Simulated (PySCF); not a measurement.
# NaZn⁺: the SCF solver's settings, part 2 of 2

PySCF 2.14.0; each run moves one setting of the base script, with the edits that it forces. Earlier steps stand in the parts before.

## (4) Point-group symmetry off

Edit 2 changes point-group symmetry: on → off.

Input file input.py:

```python
from pyscf import gto, scf, mcscf, mrpt

mol = gto.M(
    atom='Na 0 0 0; Zn 0 0 3.008',
    basis='ano-rcc-vdzp',
    charge=1,
    spin=0,
    verbose=4,
)
mf = scf.RHF(mol)
mf = mf.sfx2c1e()
mf.kernel()
mc = mcscf.CASSCF(mf, 8, 10)
mc.kernel()
mc.analyze()
mrpt.NEVPT(mc).kernel()
mf.dip_moment()
print('orbital energies (hartree):', mf.mo_energy[..., max(0, mol.nelec[1]-3):mol.nelec[0]+3].round(4))
```

Run with:

```sh
python input.py
```

The program printed:

```text
[lines on the frontier levels of each cycle are left out]
[... 7 set-up lines left out, the same as in an earlier log ...]
[INPUT] symmetry False subgroup None
[... 12 set-up lines left out, the same as in an earlier log ...]
******** <class 'pyscf.x2c.sfx2c1e.sfX2C1eRHF'> ********
method = sfX2C1eRHF
initial guess = minao
[... 17 set-up lines left out, the same as in an earlier log ...]
init E= -1956.36055023146
cycle= 1 E= -1956.16497900333  delta_E= 0.196  |g|= 0.108  |ddm|= 1.12
cycle= 2 E= -1956.16997500237  delta_E= -0.005  |g|= 0.0997  |ddm|= 0.219
cycle= 3 E= -1956.17093960508  delta_E= -0.000965  |g|= 0.0222  |ddm|= 0.0421
cycle= 4 E= -1956.17119271951  delta_E= -0.000253  |g|= 0.00657  |ddm|= 0.0529
cycle= 5 E= -1956.17121691566  delta_E= -2.42e-05  |g|= 0.0023  |ddm|= 0.0155
cycle= 6 E= -1956.17121961328  delta_E= -2.7e-06  |g|= 0.000496  |ddm|= 0.00455
cycle= 7 E= -1956.1712197988  delta_E= -1.86e-07  |g|= 9.01e-05  |ddm|= 0.00121
cycle= 8 E= -1956.17121980376  delta_E= -4.96e-09  |g|= 2.85e-05  |ddm|= 0.000235
cycle= 9 E= -1956.17121980452  delta_E= -7.61e-10  |g|= 4.26e-06  |ddm|= 9.48e-05
Extra cycle  E= -1956.17121980454  delta_E= -2e-11  |g|= 1.55e-06  |ddm|= 1.38e-05
converged SCF energy = -1956.17121980454

******** <class 'pyscf.mcscf.mc1step.CASSCF'> ********
CAS (5e+5e, 8o), ncore = 15, nvir = 29
max_cycle_macro = 50
max_cycle_micro = 4
conv_tol = 1e-07
conv_tol_grad = None
orbital rotation max_stepsize = 0.02
orbital rotation threshold for CI restart = 0.01
augmented hessian ah_max_cycle = 30
augmented hessian ah_conv_tol = 1e-12
augmented hessian ah_linear dependence = 1e-14
augmented hessian ah_level shift = 1e-08
augmented hessian ah_start_tol = 2.5
augmented hessian ah_start_cycle = 3
augmented hessian ah_grad_trust_region = 3
kf_trust_region = 3
kf_interval = 4
ci_response_space = 4
ci_grad_trust_region = 3
with_dep4 0
natorb = False
canonicalization = True
sorting_mo_energy = False
ao2mo_level = 2
internal_rotation = False
******** <class 'pyscf.fci.direct_spin1.FCISolver'> ********
max. cycles = 50
conv_tol = 1e-08
davidson only = False
linear dependence = 1e-12
level shift = 0.001
max iter space = 12
nroots = 1
pspace_size = 400
spin = None
CASCI E = -1956.17419598158  S^2 = 0.0000000
Set conv_tol_grad to 0.000316228
macro iter   1 ( 21 JK    4 micro), CASSCF E = -1956.18577527239  dE = -1.15792908e-02  S^2 = 0.0000000
               |grad[o]|=0.00656  |grad[c]|=0.017  |ddm|=0.0345  |maxRot[o]|=0.311
macro iter   2 ( 21 JK    4 micro), CASSCF E = -1956.19662343947  dE = -1.08481671e-02  S^2 = 0.0000000
               |grad[o]|=0.0136  |grad[c]|=0.0133  |ddm|=0.0356  |maxRot[o]|=0.311
macro iter   3 ( 21 JK    4 micro), CASSCF E = -1956.20320322715  dE = -6.57978769e-03  S^2 = 0.0000000
               |grad[o]|=0.0162  |grad[c]|=0.00817  |ddm|=0.0209  |maxRot[o]|=0.312
macro iter   4 ( 10 JK    4 micro), CASSCF E = -1956.20350067226  dE = -2.97445102e-04  S^2 = 0.0000000
               |grad[o]|=0.0108  |grad[c]|=0.00147  |ddm|=0.0113  |maxRot[o]|=0.0591
macro iter   5 (  6 JK    2 micro), CASSCF E = -1956.20350090689  dE = -2.34633944e-07  S^2 = 0.0000000
               |grad[o]|=0.000547  |grad[c]|=6.62e-05  |ddm|=0.000373  |maxRot[o]|=0.00166
macro iter   6 (  3 JK    1 micro), CASSCF E = -1956.20350090813  dE = -1.24509825e-09  S^2 = 0.0000000
               |grad[o]|=5.86e-05  |grad[c]|=1.05e-05  |ddm|=    0  |maxRot[o]|=6.71e-05
1-step CASSCF converged in   6 macro ( 82 JK  19 micro) steps
CASSCF canonicalization
Density matrix diagonal elements [1.99759885 1.99759885 1.99766753 1.99766753 1.91295071 0.03410436
 0.03120609 0.03120609]
CASSCF energy = -1956.20350090813
CASCI E = -1956.20350090813  E(CI) = -44.5163564019363  S^2 = 0.0000000
Natural occ [1.99766753 1.99766753 1.99760339 1.99760339 1.91441797 0.0326371
 0.03120155 0.03120155]
Natural orbital (expansion on meta-Lowdin AOs) in CAS space
               #1        #2        #3        #4        #5
0 Na 1s          0.00000  -0.00000   0.00000   0.00000   0.00066
0 Na 2s         -0.00000  -0.00000  -0.00000  -0.00000   0.00370
0 Na 3s          0.00000  -0.00000   0.00000   0.00000   0.28927
0 Na 4s         -0.00000   0.00000  -0.00000  -0.00000  -0.00462
0 Na 2px        -0.00000   0.00000  -0.00536  -0.00292  -0.00000
0 Na 2py         0.00000   0.00000   0.00292  -0.00536  -0.00000
0 Na 2pz         0.00000  -0.00000   0.00000   0.00000   0.00222
0 Na 3px        -0.00000   0.00000  -0.00226  -0.00123   0.00000
0 Na 3py         0.00000   0.00000   0.00123  -0.00226   0.00000
0 Na 3pz         0.00000  -0.00000   0.00000   0.00000   0.05049
0 Na 4px         0.00000   0.00000   0.00007   0.00004  -0.00000
0 Na 4py        -0.00000  -0.00000  -0.00004   0.00007   0.00000
0 Na 4pz         0.00000   0.00000  -0.00000  -0.00000  -0.00771
0 Na 3dxy        0.00024  -0.00079  -0.00000  -0.00000  -0.00000
0 Na 3dyz        0.00000   0.00000   0.00140  -0.00256  -0.00000
0 Na 3dz^2       0.00000  -0.00000   0.00000   0.00000   0.01868
0 Na 3dxz       -0.00000   0.00000  -0.00256  -0.00140   0.00000
0 Na 3dx2-y2     0.00079   0.00024  -0.00000  -0.00000   0.00000
1 Zn 1s         -0.00000   0.00000  -0.00000  -0.00000   0.00001
1 Zn 2s         -0.00000   0.00000   0.00000   0.00000  -0.00005
1 Zn 3s         -0.00000   0.00000  -0.00000  -0.00000   0.00805
1 Zn 4s          0.00000  -0.00000   0.00000   0.00000   0.94950
1 Zn 5s          0.00000  -0.00000  -0.00000  -0.00000  -0.01054
1 Zn 2px         0.00000  -0.00000   0.00021   0.00011   0.00000
1 Zn 2py        -0.00000  -0.00000  -0.00011   0.00021   0.00000
1 Zn 2pz         0.00000  -0.00000   0.00000   0.00000   0.00007
1 Zn 3px        -0.00000   0.00000   0.00735   0.00400  -0.00000
1 Zn 3py         0.00000   0.00000  -0.00400   0.00735  -0.00000
1 Zn 3pz        -0.00000   0.00000   0.00000   0.00000   0.00151
1 Zn 4px        -0.00000   0.00000  -0.00230  -0.00125   0.00000
1 Zn 4py         0.00000   0.00000   0.00125  -0.00230   0.00000
1 Zn 4pz        -0.00000   0.00000  -0.00000  -0.00000  -0.10629
1 Zn 5px        -0.00000   0.00000  -0.00045  -0.00025  -0.00000
1 Zn 5py         0.00000   0.00000   0.00025  -0.00045  -0.00000
1 Zn 5pz        -0.00000   0.00000   0.00000   0.00000   0.00278
1 Zn 3dxy        0.28415  -0.95878  -0.00000  -0.00000  -0.00000
1 Zn 3dyz       -0.00000  -0.00000  -0.47843   0.87805   0.00000
1 Zn 3dz^2       0.00000  -0.00000   0.00000   0.00000  -0.01684
1 Zn 3dxz        0.00000  -0.00000   0.87805   0.47843   0.00000
1 Zn 3dx2-y2     0.95878   0.28415  -0.00000   0.00000  -0.00000
1 Zn 4dxy        0.00029  -0.00097  -0.00000  -0.00000  -0.00000
1 Zn 4dyz       -0.00000  -0.00000  -0.00102   0.00187   0.00000
[... 271 lines left out ...]
spop of 1 Zn 2py       -0.00000
spop of 1 Zn 2pz       -0.00000
spop of 1 Zn 3px       -0.00000
spop of 1 Zn 3py       -0.00000
spop of 1 Zn 3pz       -0.00000
spop of 1 Zn 4px        0.00000
spop of 1 Zn 4py       -0.00000
spop of 1 Zn 4pz        0.00000
spop of 1 Zn 5px        0.00000
spop of 1 Zn 5py       -0.00000
spop of 1 Zn 5pz        0.00000
spop of 1 Zn 3dxy       0.00000
spop of 1 Zn 3dyz       0.00000
spop of 1 Zn 3dz^2      0.00000
spop of 1 Zn 3dxz       0.00000
spop of 1 Zn 3dx2-y2    0.00000
spop of 1 Zn 4dxy       0.00000
spop of 1 Zn 4dyz       0.00000
spop of 1 Zn 4dz^2      0.00000
spop of 1 Zn 4dxz       0.00000
spop of 1 Zn 4dx2-y2    0.00000
spop of 1 Zn 4f-3      -0.00000
spop of 1 Zn 4f-2      -0.00000
spop of 1 Zn 4f-1      -0.00000
spop of 1 Zn 4f+0      -0.00000
spop of 1 Zn 4f+1      -0.00000
spop of 1 Zn 4f+2      -0.00000
spop of 1 Zn 4f+3       0.00000
Mulliken atomic spins:
spin of  0Na =      0.00000
spin of  1Zn =      0.00000

******** <class 'pyscf.mrpt.nevpt2.NEVPT'> ********
NEVPT2 (5e+5e, 8o), ncore = 15, nvir = 29
root = 0
Natural occ [1.99766753 1.99766753 1.99760339 1.99760339 1.91441797 0.0326371
 0.03120155 0.03120155]
Natural orbital (expansion on meta-Lowdin AOs) in CAS space
               #1        #2        #3        #4        #5
0 Na 1s          0.00000  -0.00000   0.00000   0.00000   0.00066
0 Na 2s         -0.00000  -0.00000  -0.00000  -0.00000   0.00370
0 Na 3s          0.00000  -0.00000   0.00000   0.00000   0.28927
0 Na 4s         -0.00000   0.00000  -0.00000  -0.00000  -0.00462
0 Na 2px        -0.00000   0.00000  -0.00536  -0.00292  -0.00000
0 Na 2py         0.00000   0.00000   0.00292  -0.00536  -0.00000
0 Na 2pz         0.00000  -0.00000   0.00000   0.00000   0.00222
0 Na 3px        -0.00000   0.00000  -0.00226  -0.00123   0.00000
0 Na 3py         0.00000   0.00000   0.00123  -0.00226   0.00000
0 Na 3pz         0.00000  -0.00000   0.00000   0.00000   0.05049
0 Na 4px         0.00000   0.00000   0.00007   0.00004  -0.00000
0 Na 4py        -0.00000  -0.00000  -0.00004   0.00007   0.00000
0 Na 4pz         0.00000   0.00000  -0.00000  -0.00000  -0.00771
0 Na 3dxy        0.00024  -0.00079  -0.00000  -0.00000  -0.00000
0 Na 3dyz        0.00000   0.00000   0.00140  -0.00256  -0.00000
0 Na 3dz^2       0.00000  -0.00000   0.00000   0.00000   0.01868
0 Na 3dxz       -0.00000   0.00000  -0.00256  -0.00140   0.00000
0 Na 3dx2-y2     0.00079   0.00024  -0.00000  -0.00000   0.00000
1 Zn 1s         -0.00000   0.00000  -0.00000  -0.00000   0.00001
1 Zn 2s         -0.00000   0.00000   0.00000   0.00000  -0.00005
1 Zn 3s         -0.00000   0.00000  -0.00000  -0.00000   0.00805
1 Zn 4s          0.00000  -0.00000   0.00000   0.00000   0.94950
1 Zn 5s          0.00000  -0.00000  -0.00000  -0.00000  -0.01054
1 Zn 2px         0.00000  -0.00000   0.00021   0.00011   0.00000
1 Zn 2py        -0.00000  -0.00000  -0.00011   0.00021   0.00000
1 Zn 2pz         0.00000  -0.00000   0.00000   0.00000   0.00007
1 Zn 3px        -0.00000   0.00000   0.00735   0.00400  -0.00000
1 Zn 3py         0.00000   0.00000  -0.00400   0.00735  -0.00000
1 Zn 3pz        -0.00000   0.00000   0.00000   0.00000   0.00151
1 Zn 4px        -0.00000   0.00000  -0.00230  -0.00125   0.00000
1 Zn 4py         0.00000   0.00000   0.00125  -0.00230   0.00000
1 Zn 4pz        -0.00000   0.00000  -0.00000  -0.00000  -0.10629
1 Zn 5px        -0.00000   0.00000  -0.00045  -0.00025  -0.00000
1 Zn 5py         0.00000   0.00000   0.00025  -0.00045  -0.00000
1 Zn 5pz        -0.00000   0.00000   0.00000   0.00000   0.00278
1 Zn 3dxy        0.28415  -0.95878  -0.00000  -0.00000  -0.00000
1 Zn 3dyz       -0.00000  -0.00000  -0.47843   0.87805   0.00000
1 Zn 3dz^2       0.00000  -0.00000   0.00000   0.00000  -0.01684
1 Zn 3dxz        0.00000  -0.00000   0.87805   0.47843   0.00000
1 Zn 3dx2-y2     0.95878   0.28415  -0.00000   0.00000  -0.00000
1 Zn 4dxy        0.00029  -0.00097  -0.00000  -0.00000  -0.00000
1 Zn 4dyz       -0.00000  -0.00000  -0.00102   0.00187   0.00000
1 Zn 4dz^2       0.00000  -0.00000   0.00000   0.00000   0.00305
1 Zn 4dxz        0.00000  -0.00000   0.00187   0.00102   0.00000
1 Zn 4dx2-y2     0.00097   0.00029  -0.00000   0.00000   0.00000
1 Zn 4f-3       -0.00000   0.00000  -0.00000   0.00000   0.00000
1 Zn 4f-2        0.00015  -0.00049  -0.00000  -0.00000   0.00000
1 Zn 4f-1       -0.00000  -0.00000  -0.00025   0.00045   0.00000
1 Zn 4f+0       -0.00000  -0.00000   0.00000   0.00000  -0.00032
1 Zn 4f+1        0.00000  -0.00000   0.00045   0.00025   0.00000
1 Zn 4f+2        0.00049   0.00015  -0.00000   0.00000   0.00000
1 Zn 4f+3        0.00000  -0.00000   0.00000  -0.00000   0.00000
               #6        #7        #8
0 Na 1s          0.00036   0.00000   0.00000
0 Na 2s          0.00205   0.00000   0.00000
0 Na 3s          0.30223   0.00000   0.00000
0 Na 4s         -0.01493  -0.00000  -0.00000
0 Na 2px         0.00000  -0.00014   0.00004
0 Na 2py        -0.00000  -0.00004  -0.00014
0 Na 2pz        -0.00012  -0.00000  -0.00000
0 Na 3px        -0.00000   0.12922  -0.03790
0 Na 3py        -0.00000   0.03790   0.12922
0 Na 3pz         0.22718   0.00000   0.00000
0 Na 4px        -0.00000   0.01633  -0.00479
0 Na 4py        -0.00000   0.00479   0.01633
0 Na 4pz        -0.03805  -0.00000  -0.00000
0 Na 3dxy        0.00000   0.00000   0.00000
0 Na 3dyz       -0.00000   0.05746   0.19587
0 Na 3dz^2       0.18526   0.00000   0.00000
0 Na 3dxz       -0.00000   0.19587  -0.05746
0 Na 3dx2-y2     0.00000   0.00000  -0.00000
1 Zn 1s          0.00000   0.00000   0.00000
1 Zn 2s         -0.00000  -0.00000  -0.00000
1 Zn 3s         -0.00000  -0.00000  -0.00000
1 Zn 4s         -0.20202  -0.00000  -0.00000
1 Zn 5s         -0.04986  -0.00000  -0.00000
1 Zn 2px        -0.00000   0.00000  -0.00000
1 Zn 2py        -0.00000   0.00000   0.00000
1 Zn 2pz        -0.00000   0.00000   0.00000
1 Zn 3px        -0.00000   0.00037  -0.00011
1 Zn 3py        -0.00000   0.00011   0.00037
1 Zn 3pz         0.00014   0.00000   0.00000
1 Zn 4px        -0.00000   0.87949  -0.25799
1 Zn 4py        -0.00000   0.25799   0.87949
1 Zn 4pz        -0.82303  -0.00000  -0.00000
1 Zn 5px         0.00000  -0.30183   0.08854
1 Zn 5py         0.00000  -0.08854  -0.30183
1 Zn 5pz         0.31547   0.00000   0.00000
1 Zn 3dxy       -0.00000   0.00000   0.00000
1 Zn 3dyz       -0.00000   0.00091   0.00311
1 Zn 3dz^2      -0.00880  -0.00000  -0.00000
1 Zn 3dxz       -0.00000   0.00311  -0.00091
1 Zn 3dx2-y2    -0.00000   0.00000  -0.00000
1 Zn 4dxy       -0.00000  -0.00000  -0.00000
1 Zn 4dyz        0.00000  -0.00827  -0.02819
1 Zn 4dz^2       0.02190  -0.00000  -0.00000
1 Zn 4dxz        0.00000  -0.02819   0.00827
1 Zn 4dx2-y2    -0.00000  -0.00000   0.00000
1 Zn 4f-3       -0.00000   0.00000  -0.00000
1 Zn 4f-2       -0.00000  -0.00000  -0.00000
1 Zn 4f-1       -0.00000   0.00164   0.00559
1 Zn 4f+0        0.01683   0.00000   0.00000
1 Zn 4f+1       -0.00000   0.00559  -0.00164
1 Zn 4f+2        0.00000  -0.00000   0.00000
1 Zn 4f+3       -0.00000   0.00000   0.00000
<CAS-nat-orb|mo-hf>  16     18       0.83208594
<CAS-nat-orb|mo-hf>  16     19       0.55464592
<CAS-nat-orb|mo-hf>  17     18      -0.55464592
<CAS-nat-orb|mo-hf>  17     19       0.83208594
<CAS-nat-orb|mo-hf>  18     16      -0.46814409
<CAS-nat-orb|mo-hf>  18     17       0.88356940
<CAS-nat-orb|mo-hf>  19     16       0.88356940
<CAS-nat-orb|mo-hf>  19     17       0.46814409
<CAS-nat-orb|mo-hf>  20     20       0.99920493
<CAS-nat-orb|mo-hf>  21     21       0.47450729
<CAS-nat-orb|mo-hf>  21     24       0.71560773
<CAS-nat-orb|mo-hf>  22     23       0.60084548
<CAS-nat-orb|mo-hf>  22     25       0.65885315
<CAS-nat-orb|mo-hf>  23     22       0.60084548
<CAS-nat-orb|mo-hf>  23     26       0.65885315
Sr    (-1)',   E = -0.01600674531550
Si    (+1)',   E = -0.00163647649721
Sijrs (0)  ,   E = -0.17717897565932
Sijr  (+1) ,   E = -0.01195025501364
Srsi  (-1) ,   E = -0.19985483196449
Srs   (-2) ,   E = -0.21642181095392
Sij   (+2) ,   E = -0.00082238747325
Sir   (0)' ,   E = -0.03377179248020
Nevpt2 Energy = -0.657643275357518
Dipole moment(X, Y, Z, Debye): -0.00000,  0.00000,  3.30320
orbital energies (hartree): [-0.9398 -0.9398 -0.478  -0.1572 -0.1131 -0.1131]
```

Wall time 31 s (1 thread, shared host).

Outcome: E(SCF) = -1956.171220 Eh (no change), 9 cycles, E(CAS) − E(SCF) = -0.03228 Eh, NEVPT2 = -0.65764 Eh.

Natural occupations of the active orbitals: 2.00, 2.00, 2.00, 2.00, 1.91, 0.03, 0.03, 0.03. All lie within 0.1 of a whole number.

## (5) All runs together

The summary covers parts 1 to 2.

| run | E(SCF) (hartree) | from base (eV) | cycles | gap (eV) | after the SCF |
| --- | --- | --- | --- | --- | --- |
| base | -1956.171220 | 0 | 9 | 8.73 | NEVPT2 correlation -18.774 eV (from the SCF energy, the CASSCF gain included) |
| initial guess chk | -1956.171220 | 0.0000 | 9 | 8.73 | NEVPT2 correlation -18.774 eV (from the SCF energy, the CASSCF gain included) |
| point-group symmetry off | -1956.171220 | 0.0000 | 9 | 8.73 | NEVPT2 correlation -18.774 eV (from the SCF energy, the CASSCF gain included) |

Wall time on 1 thread, shared host, start-up included: base 13 s; initial guess chk 27 s; point-group symmetry off 31 s.

Distance from each run's final energy (log10 hartree) by cycle:

| run | cycle 1 | cycle 2 | cycle 3 | cycle 5 | cycle 8 | cycle 12 |
| --- | --- | --- | --- | --- | --- | --- |
| base | -2.2 | -2.9 | -3.6 | -5.5 | -9.1 | done |
| initial guess chk | -2.2 | -2.9 | -3.6 | -5.5 | -9.1 | done |
| point-group symmetry off | -2.2 | -2.9 | -3.6 | -5.5 | -9.1 | done |

In words: With initial guess chk or point-group symmetry off the SCF ends at the base energy. PySCF falls back to minao for a guess that it doesn't know or can't read, so that run repeats the base. With initial guess chk, point-group symmetry off the path hardly changes: 9 cycles against 9.
